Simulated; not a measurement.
# ZrInF3: what a guessed cell relaxes into, part 2 of 2

Aim: relax a trial structure of ZrInF3 and see where it ends.

DFT PBE, scalar-relativistic, plane waves, PAW.

### Step 4. Spin check on a coarse mesh

Contents of input.yaml:

```yaml
crystal:
  lattice:
    - [4.4757237209, 0.0, 0.0]
    - [0.0, 4.4757237209, 0.0]
    - [0.0, 0.0, 4.4757237209]
  atoms:
    - { symbol: Zr, position: [0.0, 0.0, 0.0], spin: 1.0 }
    - { symbol: In, position: [0.5, 0.5, 0.5] }
    - { symbol: F, position: [0.5, 0.5, 0.0] }
    - { symbol: F, position: [0.0, 0.5, 0.5] }
    - { symbol: F, position: [0.5, 0.0, 0.5] }
basis:
  ecutwfc: 420
kpoints:
  mp_grid: { grid: [4, 4, 4] }
hamiltonian:
  xc: pbe
scf:
  occupations: { method: gaussian, width: 0.1 }
  lower_state_search: "off"
output:
  forces: true
  stress: true
  eigenvalues: true
  populations: true
magnetization:
  spin_polarized: true
```

On the command line:

```
dft run input.yaml --threads 1 --pin off --max-ram 2560MiB --backend cpu --events-out ev --progress --plain --runs-dir out
```

Output (excerpt; [...] marks lines left out):

```text
[...]
SCF converged after 16 iterations
Magnetization: 2.4812 μB (24.2406 up, 21.7594 down)
Absolute magnetization: 2.6063 μB (∫|ρ↑−ρ↓|, with the PAW one-centre terms)
Spin contamination: 0.0499 ħ² per cell (⟨S²⟩ above its minimum at these occupations)
Per-site moments (μB) at R_I (Å): [(1.7024363465859866, 1.305486019928424), (-0.028042319618191643, 0.923118017435625), (0.021904608134280842, 0.923118017435625), (0.021904608134280825, 0.923118017435625), (0.02190460813428107, 0.923118017435625)]
Free energy (F): -12204.456609 eV
[...]
E sigma→0 (E₀):  -12204.451130 eV
Entropy (-TS):   -0.010956 eV (-2.191 meV/atom)
Fermi energy:    8.698083 eV
[...]
--- Forces (eV/Å), atoms counted from 1 ---
  atom   1  Zr    -0.00000000     0.00000000     0.00000000
  atom   2  In     0.00000000    -0.00000000    -0.00000000
  atom   3  F      0.00000000     0.00000000     0.00000000
  atom   4  F      0.00000000    -0.00000000    -0.00000000
  atom   5  F      0.00000000    -0.00000000    -0.00000000
[...]
--- Stress (GPa, compression-positive) ---
        1.436725       0.000000       0.000000
       -0.000000       1.436725       0.000000
        0.000000       0.000000       1.436725
  P = ⅓ Tr σ = 1.4367 GPa (14.367 kbar)
--- Band table (eV; the first three rows and the last of 20) ---
[...]
--- Löwdin populations: 5 sites ---
  site symbol       q [e]    m [muB]
     0     Zr     11.0686     2.4199
     1     In     12.2931    -0.0242
     2      F      7.5021     0.0230
     3      F      7.5021     0.0230
     4      F      7.5021     0.0230
  spilling = 0.002868 (of n_electrons = 46.000000)
```

Run time: 4.9 s. Hardware: 1 thread of Arm Neoverse V2, shared host; peak memory 0.36 GiB.

By site:

```csv
atom,moment in the atom's sphere (μB),Löwdin electrons
Zr1,1.70,11.07
In2,-0.03,12.29
F3,0.02,7.50
F4,0.02,7.50
F5,0.02,7.50
```

The same cell is solved with trial moments on Zr. The largest site moment that stays is 1.70 μB and the cell's total 2.48 μB. The workflow keeps spin only above 0.25 μB on a site, so spin is kept from here on.

### Step 5. Final relaxation

The end of the coarse run is made exact in the group found at a tolerance of 0.06 Å and reduced to its primitive cell.

input.yaml: that of step 4 with these lines changed.

```diff
@@ -6,3 +6,3 @@
   atoms:
-    - { symbol: Zr, position: [0.0, 0.0, 0.0], spin: 1.0 }
+    - { symbol: Zr, position: [0.0, 0.0, 0.0], spin: 1.87 }
     - { symbol: In, position: [0.5, 0.5, 0.5] }
@@ -14,3 +14,3 @@
 kpoints:
-  mp_grid: { grid: [4, 4, 4] }
+  mp_grid: { grid: [8, 8, 8] }
 hamiltonian:
@@ -19,3 +19,2 @@
   occupations: { method: gaussian, width: 0.1 }
-  lower_state_search: "off"
 output:
@@ -27 +26,6 @@
   spin_polarized: true
+relax:
+  adjacent_minimum: "off"
+  f_tol: 0.01
+  max_steps: 80
+  cell: { stress_tol: 0.05 }
```

On the command line:

```
dft run input.yaml --threads 1 --pin off --max-ram 2560MiB --backend cpu --events-out ev --progress --plain --runs-dir out
```

Output:

```text
Warning: RAYON_NUM_THREADS=1 ignored (pool sized by the plan → 1); use --threads N
Engine: dft, aarch64-unknown-linux-gnu
Pseudopotentials: kind: paw
Pseudopotential: Zr, paw, valence charge 12, recommended cutoff 420 eV (normal), Zr.paw
Pseudopotential: In, paw, valence charge 13, recommended cutoff 420 eV (normal), In.paw
Pseudopotential: F, paw, valence charge 7, recommended cutoff 420 eV (normal), F.paw
Functional definition: PBE
  parameter kappa = 0.804
  parameter beta = 0.06672455060314922
  exchange = pbe_x(kappa = kappa, mu = beta*pi^2/3)
  correlation = pbe_c(beta = beta)
Crystal: 5 atoms, lattice volume = 89.658 Å³
Basis set: ecut = 420 eV, 1743 PW (Γ), exchange–correlation on 60×60×60 points (8 copies of the dense FFT grid, shifted against one another)
Bands: 29, of which v1, the nominal top of the filled ones, is band 23 counted from 1 (22 counted from 0)
Symmetry: 48 space group operations
Space group: Pm-3m (ITA 221), of the structure as read, at distance tolerance 4.5e-5 Å
Magnetic group: BNS 221.92 (UNI 1594), of the structure as read, at distance tolerance 4.5e-5 Å
k-points: 35 of 512
Non-local potential: Zr, projectors of the file, l = 0: 3, l = 1: 2, l = 2: 2, l = 3: 2
Non-local potential: In, projectors of the file, l = 0: 2, l = 1: 2, l = 2: 2, l = 3: 2
Non-local potential: F, projectors of the file, l = 0: 2, l = 1: 2, l = 2: 1
PAW form: soft (Blöchl's): semilocal exchange-correlation on the pseudo side does not see the compensation charge
PAW one-centre angular grid: Zr, 590 points (default); XC on 64 Gauss nodes
PAW one-centre angular grid: In, 590 points (default); XC on 64 Gauss nodes
PAW one-centre angular grid: F, 110 points (default); XC on 64 Gauss nodes
Initial density: superposition of atomic densities (chi_scale 0.1, normalization cell, long waves kept (reshape's long-wave potential 0.04 eV rms))
Starting moments: Σ|m| = 1.87 μB on 1 of 5 sites
Initial wavefunctions: pseudopotential atomic-orbital guess
Functional: x = pbe(κ = 0.804, μ = 0.2195149727645171), c = pbe(β = 0.06672455060314922)
SCF iter   1: F=—  HF=-12211.501002 eV  |F-HF|=—  |Δ(HF+E_count)|=         —  Δρ=1.15e-1 (↑1.15e-1 ↓1.09e-1)  dr2=5.22e1  dr2_m=1.03e-1  M=2.371 μB ∫|m|=2.385 μB  β_m=0.30  ethr=3.10e-3  ⟨swp⟩=5.4  Hψ=8617  notcnv=0
Mixer restart at iter 1: flushing history
preconditioner: auto → Kerker (q_TF=auto, 2.441 Å⁻¹)  [metal: Δε(μ)=0.006 eV  Ē_g=11.176 eV  σ=0.100 eV  W_gap=0.04  n_scr=26 (ndim 8)  ℏωp=24.2 eV  f_vac=0.000  D(μ)=8.37/eV (n_scr^D=92)]
spin=Collinear: Kerker preconditioning applied to the charge; magnetization (m = ρ↑ − ρ↓) channel mixes plain (no charge-response kernel on spin).
SCF iter   2: F=—  HF=-12205.880111 eV  |F-HF|=—  |Δ(HF+E_count)|=    5.62e0  Δρ=4.33e-2 (↑4.33e-2 ↓2.82e-2)  dr2=8.30e0  dr2_m=1.32e-1  M=2.850 μB ∫|m|=2.871 μB  β_m=0.36  ethr=3.10e-3  ⟨swp⟩=3.2  Hψ=4794  notcnv=0  defer=26
SCF iter   3: F=—  HF=-12204.866204 eV  |F-HF|=—  |Δ(HF+E_count)|=    1.01e0  Δρ=2.19e-2 (↑2.19e-2 ↓1.37e-2)  dr2=2.21e0  dr2_m=3.10e-2  M=2.938 μB ∫|m|=2.975 μB  β_m=0.56  ethr=3.10e-3  ⟨swp⟩=3.0  Hψ=4578  notcnv=0  defer=37
SCF iter   4: F=—  HF=-12204.139056 eV  |F-HF|=—  |Δ(HF+E_count)|=   7.27e-1  Δρ=1.02e-2 (↑1.02e-2 ↓7.83e-3)  dr2=9.39e-2  dr2_m=3.37e-2  M=2.686 μB ∫|m|=2.772 μB  β_m=0.78  ethr=3.10e-3  ⟨swp⟩=2.8  Hψ=4438  notcnv=0  defer=39
SCF iter   5: F=—  HF=-12204.431208 eV  |F-HF|=—  |Δ(HF+E_count)|=         —  Δρ=5.23e-3 (↑5.23e-3 ↓3.26e-3)  dr2=6.95e-2  dr2_m=6.30e-3  M=2.386 μB ∫|m|=2.526 μB  β_m=0.78  ethr=2.04e-4  ⟨swp⟩=2.4  Hψ=4366  notcnv=0  defer=40
Mixer restart at iter 5: flushing history
SCF iter   6: F=—  HF=-12204.445037 eV  |F-HF|=—  |Δ(HF+E_count)|=   1.38e-2  Δρ=2.50e-3 (↑2.50e-3 ↓1.31e-3)  dr2=1.62e-2  dr2_m=9.72e-4  M=2.377 μB ∫|m|=2.524 μB  β_m=0.89  ethr=1.51e-4  ⟨swp⟩=2.1  Hψ=2659  notcnv=0  defer=40
SCF iter   7: F=—  HF=-12204.443168 eV  |F-HF|=—  |Δ(HF+E_count)|=   1.87e-3  Δρ=1.51e-3 (↑1.51e-3 ↓1.22e-3)  dr2=3.25e-3  dr2_m=2.21e-4  M=2.393 μB ∫|m|=2.541 μB  β_m=0.83  ethr=3.52e-5  ⟨swp⟩=2.3  Hψ=3477  notcnv=0  defer=39
SCF iter   8: F=—  HF=-12204.443071 eV  |F-HF|=—  |Δ(HF+E_count)|=   9.71e-5  Δρ=9.16e-4 (↑9.16e-4 ↓6.34e-4)  dr2=1.47e-3  dr2_m=1.39e-4  M=2.409 μB ∫|m|=2.555 μB  β_m=0.90  ethr=7.06e-6  ⟨swp⟩=2.0  Hψ=3340  notcnv=0  defer=39
SCF iter   9: F=—  HF=-12204.443262 eV  |F-HF|=—  |Δ(HF+E_count)|=   1.91e-4  Δρ=2.69e-4 (↑2.69e-4 ↓1.48e-4)  dr2=7.74e-5  dr2_m=7.81e-6  M=2.403 μB ∫|m|=2.549 μB  β_m=0.95  ethr=3.19e-6  ⟨swp⟩=2.5  Hψ=3302  notcnv=0  defer=39
SCF iter  10: F=—  HF=-12204.443517 eV  |F-HF|=—  |Δ(HF+E_count)|=   2.56e-4  Δρ=1.29e-4 (↑1.29e-4 ↓6.85e-5)  dr2=2.45e-5  dr2_m=1.88e-6  M=2.402 μB ∫|m|=2.548 μB  β_m=0.89  ethr=1.68e-7  ⟨swp⟩=2.0  Hψ=3406  notcnv=0  defer=39
SCF iter  11: F=—  HF=-12204.443523 eV  |F-HF|=—  |Δ(HF+E_count)|=   5.43e-6  Δρ=2.82e-5 (↑2.82e-5 ↓1.95e-5)  dr2=1.21e-6  dr2_m=1.38e-7  M=2.402 μB ∫|m|=2.548 μB  β_m=0.95  ethr=5.32e-8  ⟨swp⟩=2.0  Hψ=3587  notcnv=0  defer=39
SCF iter  12: F=—  HF=-12204.443524 eV  |F-HF|=—  |Δ(HF+E_count)|=   1.18e-6  Δρ=4.66e-6 (↑4.66e-6 ↓3.68e-6)  dr2=9.32e-8  dr2_m=1.38e-9  M=2.402 μB ∫|m|=2.548 μB  β_m=0.97  ethr=2.64e-9  ⟨swp⟩=2.5  Hψ=3935  notcnv=0  defer=39
SCF iter  13: F=-12204.443524 eV  HF=-12204.443524 eV  |F-HF|=1.53e-9  |Δ(HF+E_count)|=   6.46e-8  Δρ=1.66e-6 (↑1.66e-6 ↓1.27e-6)  dr2=9.25e-9  dr2_m=7.01e-10  M=2.402 μB ∫|m|=2.548 μB  ethr=2.03e-10  ⟨swp⟩=5.3  Hψ=7078  notcnv=0
SCF 1 converged in 13 iterations: F = -12204.443524 eV  dr2 = 9.25e-9
relax step   1: F+E_penalty+E_count = -12204.44352399 eV  Δ(F+E_penalty+E_count) = +0.000e0 eV  max|allowed force component| = 3.489e-29 eV/Å  Δτ_max = 0.0000 Å  P = +1.561 GPa  Ω = 89.658 Å³  (13 SCF iters, dr2 threshold 1.00e-7 eV, accepted)
[... 19 lines left out ...]
relax step   2: F+E_penalty+E_count = -12204.44796738 eV  Δ(F+E_penalty+E_count) = -4.443e-3 eV  max|allowed force component| = 1.336e-29 eV/Å  Δτ_max = 0.0000 Å  P = +0.003 GPa  Ω = 91.880 Å³  energy of the carried Pulay correction = -6.190e-3 eV  (9 SCF iters, dr2 threshold 5.00e-7 eV, accepted)
[... 16 lines left out ...]
relax step   3: F+E_penalty+E_count = -12204.45519075 eV  Δ(F+E_penalty+E_count) = -7.223e-3 eV  max|allowed force component| = 2.843e-29 eV/Å  Δτ_max = 0.0000 Å  P = +0.144 GPa  Ω = 91.880 Å³  stress off target by 1.44e-1 GPa  SCF on the basis re-selected at this cell (its energy is not comparable with the rows above)  (10 SCF iters)
[... 14 lines left out ...]
relax step   4: F+E_penalty+E_count = -12204.45472436 eV  Δ(F+E_penalty+E_count) = +4.664e-4 eV  max|allowed force component| = 1.010e-29 eV/Å  Δτ_max = 0.0000 Å  P = +0.015 GPa  Ω = 92.090 Å³  energy of the carried Pulay correction = -5.699e-4 eV  (8 SCF iters, dr2 threshold 5.15e-8 eV, accepted)
[... 9 lines left out ...]
relax step   5: F+E_penalty+E_count = -12204.45517412 eV  Δ(F+E_penalty+E_count) = -4.498e-4 eV  max|allowed force component| = 2.035e-29 eV/Å  Δτ_max = 0.0000 Å  P = +0.019 GPa  Ω = 92.090 Å³  stress off target by 1.95e-2 GPa  SCF on the basis re-selected at this cell (its energy is not comparable with the rows above)  (5 SCF iters)
basis re-selected at this cell: Δ(F+E_penalty+E_count) = -4.498e-4 eV, ΔP = +0.005 GPa vs the last step (what re-selecting the basis moved, of the pressure what is left beyond the Pulay correction that the steps carried, after the strain that the cell walked since its last selection, with what the two solves' SCF thresholds leave and, on support functions, any second-order correction that the steps lacked; it is no measure of the basis error at this ecutwfc). This SCF's stress stands 1.95e-2 GPa from its target on what of the cell is left free (relax.cell.stress_tol is 5.00e-2 GPa) and its largest allowed force component is 2.04e-29 eV/Å (relax.f_tol is 1.00e-2 eV/Å): within both
SCF converged after 5 iterations
Magnetization: 2.3908 μB (24.1954 up, 21.8046 down)
Absolute magnetization: 2.5312 μB (∫|ρ↑−ρ↓|, with the PAW one-centre terms)
Spin contamination: 0.0477 ħ² per cell (⟨S²⟩ above its minimum at these occupations)
Per-site moments (μB) at R_I (Å): [(1.694847157050605, 1.3171840834560742), (-0.03055473758111318, 0.9313897974827773), (0.015258501806077874, 0.9313897974827773), (0.015258501806077957, 0.9313897974827773), (0.015258501806078085, 0.9313897974827773)]
Free energy (F): -12204.455174 eV
Harris-Foulkes:  -12204.455174 eV  (|F-HF|=2.36e-11)
Internal energy: -12204.438540 eV  (E = F + TS)
E sigma→0 (E₀):  -12204.446857 eV
Entropy (-TS):   -0.016634 eV (-3.327 meV/atom)
Fermi energy:    8.348706 eV
--- Per-component energies (eV) ---
  E_band       = -305.788547
  E_kinetic    = 1190.433361
  E_local      = -3883.940797  (includes V_loc(G=0)·N_el)
  E_nonlocal   = 672.422148
  E_hartree    = 1445.218257
  E_xc         = -612.269630
  E_vxc        = -591.537614  (∫ρ·V_xc dr)
  E_paw        = -7711.866166  (= ΣΔE_a)
  E_vpaw       = -583.608261  (= ΣTr[D̂ρ^β])
  E_aug_tail   = 0.006186  (compensation charges beyond the density's cutoff)
  E_ewald      = -3304.441898
  E_smearing   = -0.016634  (= −TS)
  E_closure    = 0.000000  (closes the sum)
  Σ components = -12204.455174   (vs F -12204.455174, Δ=0.00e0)
--- Forces (eV/Å), atoms counted from 1 ---
  atom   1  Zr     0.00000000     0.00000000    -0.00000000
  atom   2  In    -0.00000000     0.00000000     0.00000000
  atom   3  F     -0.00000000    -0.00000000     0.00000000
  atom   4  F      0.00000000     0.00000000    -0.00000000
  atom   5  F      0.00000000     0.00000000     0.00000000
  max |Σ_I F_I| component: 2.45e-29 eV/Å
--- Stress (GPa, compression-positive) ---
        0.019499      -0.000000       0.000000
       -0.000000       0.019499       0.000000
        0.000000       0.000000       0.019499
  P = ⅓ Tr σ = 0.0195 GPa (0.195 kbar)
--- Band table (eV; the first three rows and the last of 70) ---
  k-point 0 ↑: bands = ["-42.5078", "-20.5996", "-20.5996", "-20.5996", "-16.6184", "-16.3695", "-16.3695", "-6.6470", "-6.6470", "-6.6470", "-6.3705", "-6.3705", "0.7173", "0.7173", "0.7173", "2.4232", "2.4232", "2.4232", "2.4232", "2.4232", "2.4232", "4.6463", "7.1202", "7.1202", "8.4253", "8.4253", "8.4253", "8.6843", "13.8175"]
[... 3 lines left out ...]
--- Relaxed structure (3 steps of the walk, 3 accepted, 2 SCFs on fresh bases) ---
  F+E_penalty+E_count = -12204.45517412 eV   max|allowed force component| = 2.035e-29 eV/Å   (the final SCF, on the basis selected at the relaxed cell)
  cell:  # Å, volume = 92.0900 Å³
    - [4.515829321128617, 2.006177025403385e-36, 2.5679065925163143e-34]
    - [2.006177025403385e-36, 4.515829321128617, 0.0]
    - [2.5679065925163143e-34, 0.0, 4.515829321128617]
  atoms:
    - { symbol: Zr, position: [-2.347631986848991e-36, 2.8014701285537537e-38, 2.29720552390066e-37] }
    - { symbol: In, position: [0.5, 0.5, 0.5] }
    - { symbol: F, position: [0.5, 0.5, -1.6248526876704994e-37] }
    - { symbol: F, position: [3.4177935847295203e-37, 0.5, 0.5] }
    - { symbol: F, position: [0.5, 5.602940306418972e-38, 0.5] }
--- Löwdin populations: 5 sites ---
  site symbol       q [e]    m [muB]
     0     Zr     11.0411     2.3669
     1     In     12.3098    -0.0407
     2      F      7.5058     0.0164
     3      F      7.5058     0.0164
     4      F      7.5058     0.0164
  spilling = 0.002861 (of n_electrons = 46.000000)
```

It took 55 s on 1 thread of Arm Neoverse V2, shared host; peak memory 0.48 GiB.

Relaxation path:

```
step  energy from step 1 (eV/cell)  largest force component (eV/Å)  pressure (GPa)  volume (Å³)
   1                        0.0000                          0.0000            1.56        89.66
   2                       -0.0044                          0.0000            0.00        91.88
   3                       -0.0117                          0.0000            0.14        91.88
   4                       -0.0112                          0.0000            0.01        92.09
   5                       -0.0117                          0.0000            0.02        92.09
```

Step 1 is the start. Steps 3, 5 each repeat the geometry before them on a plane-wave basis chosen anew, so the energy can jump there without any move.

|  | before | after | change |
| --- | --- | --- | --- |
| a (Å) | 4.476 | 4.516 | +0.9 % |
| b (Å) | 4.476 | 4.516 | +0.9 % |
| c (Å) | 4.476 | 4.516 | +0.9 % |
| volume (Å³/atom) | 17.93 | 18.42 | +2.7 % |
| shortest distance (Å) | 2.238 | 2.258 | +0.9 % |
| space group (0.01 Å) | Pm-3m | Pm-3m | same |

The run keeps the 48 symmetry operations of the start, so it could not have lowered the symmetry.

Site by site:

```csv
atom,moment in the atom's sphere (μB),Löwdin electrons
Zr1,1.69,11.04
In2,-0.03,12.31
F3,0.02,7.51
F4,0.02,7.51
F5,0.02,7.51
```

### Step 6. The same system, input altered

Contents of input.yaml:

```yaml
crystal:
  lattice:
    - [4.5158293211, 0.0, 0.0]
    - [0.0, 4.5158293211, 0.0]
    - [0.0, 0.0, 4.5158293211]
  atoms:
    - { symbol: Zr, position: [0.0, 0.0, 0.0], spin: 1.87 }
    - { symbol: In, position: [0.5, 0.5, 0.5] }
    - { symbol: F, position: [0.5, 0.5, 0.0] }
    - { symbol: F, position: [0.0, 0.5, 0.5] }
    - { symbol: F, position: [0.5, 0.0, 0.5] }
basis:
  ecutwfc: 420
kpoints:
  mp_grid: { grid: [1, 1, 1] }
hamiltonian:
  xc: pbe
scf:
  occupations: { method: gaussian, width: 0.1 }
  max_iter: 80
output:
  forces: true
  eigenvalues: true
  stress: true
magnetization:
  spin_polarized: true
```

On the command line:

```
dft run input.yaml --threads 1 --pin off --max-ram 2560MiB --backend cpu --events-out ev --progress --plain --runs-dir out
```

Output (excerpt; [...] marks lines left out):

```text
Warning: RAYON_NUM_THREADS=1 ignored (pool sized by the plan → 1); use --threads N
[...]
Pseudopotentials: kind: paw
Pseudopotential: Zr, paw, valence charge 12, recommended cutoff 420 eV (normal), Zr.paw
Pseudopotential: In, paw, valence charge 13, recommended cutoff 420 eV (normal), In.paw
Pseudopotential: F, paw, valence charge 7, recommended cutoff 420 eV (normal), F.paw
Functional definition: PBE
[...]
Crystal: 5 atoms, lattice volume = 92.090 Å³
Basis set: ecut = 420 eV, 1791 PW (Γ), exchange–correlation on 64×64×64 points (8 copies of the dense FFT grid, shifted against one another)
Bands: 29, of which v1, the nominal top of the filled ones, is band 23 counted from 1 (22 counted from 0)
Symmetry: 48 space group operations
Space group: Pm-3m (ITA 221), of the structure as read, at distance tolerance 4.5e-5 Å
[...]
Absolute magnetization: 2.3062 μB (∫|ρ↑−ρ↓|, with the PAW one-centre terms)
Spin contamination: 0.0283 ħ² per cell (⟨S²⟩ above its minimum at these occupations)
Per-site moments (μB) at R_I (Å): [(1.4569813901428652, 1.317184083447727), (-0.047907769013597494, 0.931389797476875), (0.000880787679101565, 0.931389797476875), (0.0008807876791015382, 0.931389797476875), (0.0008807876791013907, 0.931389797476875)]
Free energy (F): -12208.873784 eV
[...]
E sigma→0 (E₀):  -12208.873784 eV
Fermi energy:    6.733785 eV
[...]
--- Forces (eV/Å), atoms counted from 1 ---
  atom   1  Zr    -0.00000000    -0.00000000     0.00000000
  atom   2  In     0.00000000     0.00000000     0.00000000
  atom   3  F      0.00000000     0.00000000     0.00000000
  atom   4  F     -0.00000000     0.00000000     0.00000000
  atom   5  F      0.00000000     0.00000000    -0.00000000
[...]
--- Stress (GPa, compression-positive) ---
       -8.480706       0.000000       0.000000
        0.000000      -8.480706      -0.000000
        0.000000       0.000000      -8.480706
  P = ⅓ Tr σ = -8.4807 GPa (-84.807 kbar)
--- Band table (eV) ---
[...]
```

Wall time 1.1 s (1 thread of Arm Neoverse V2, shared host); peak memory 0.3 GiB.

### Step 7. A look at that input

The program finished normally, with warnings (stability check not made). Convergence says nothing about whether the input makes sense.

Look at the input: kpoints.mp_grid.grid is [1, 1, 1]. The zone is sampled at a single point, which suits only large cells or molecules.

The way back: set kpoints.mp_grid.grid to [8, 8, 8].

```csv
run,ending,energy change,pressure (GPa),gap (eV),abs. moment (μB),force (eV/Å),cycles,time
step 5,converged,0,0.0,0.00,2.53,0.00,-,55 s
altered,converged,-883.7 meV/atom,-8.5,1.48,2.31,0.00,11,1.1 s
```

Changing the k-point mesh moves the energy by -883.7 meV/atom, and the pressure goes from 0.0 to -8.5 GPa, a gap of 1.48 eV opens on the mesh and the absolute moment goes from 2.53 to 2.31 μB. Sampling errors of the energy have no fixed sign. A gap read on a mesh depends on which points the mesh holds, and a coarse mesh shifts the density too.

### Step 8. Results

This closing draws on all 2 parts. Changes of volume or cell count from the first structure of part 1.

| quantity | value |
| --- | --- |
| symmetry at the end (tolerance 0.05 Å) | space group Pm-3m (No. 221) |
| conventional cell | a = 4.516 Å, b = 4.516 Å, c = 4.516 Å, α = 90.00°, β = 90.00°, γ = 90.00° |
| volume | 18.42 Å³/atom |
| energy over the elements (uncorrected; H, N, O, F and Cl as molecules) | -1.20 eV/atom |
| gap on the mesh | none (metal) |
| total moment | 2.39 μB/cell |

In words: The space group Pm-3m (No. 221) is kept, and the volume per atom grows by 15.7 % from the first guess. It lies below the elements, which doesn't yet make it stable: competing phases were not computed in this session. No finished test with a distortion of lower symmetry is shown, so the end may be a saddle point. Other magnetic orders were not searched.
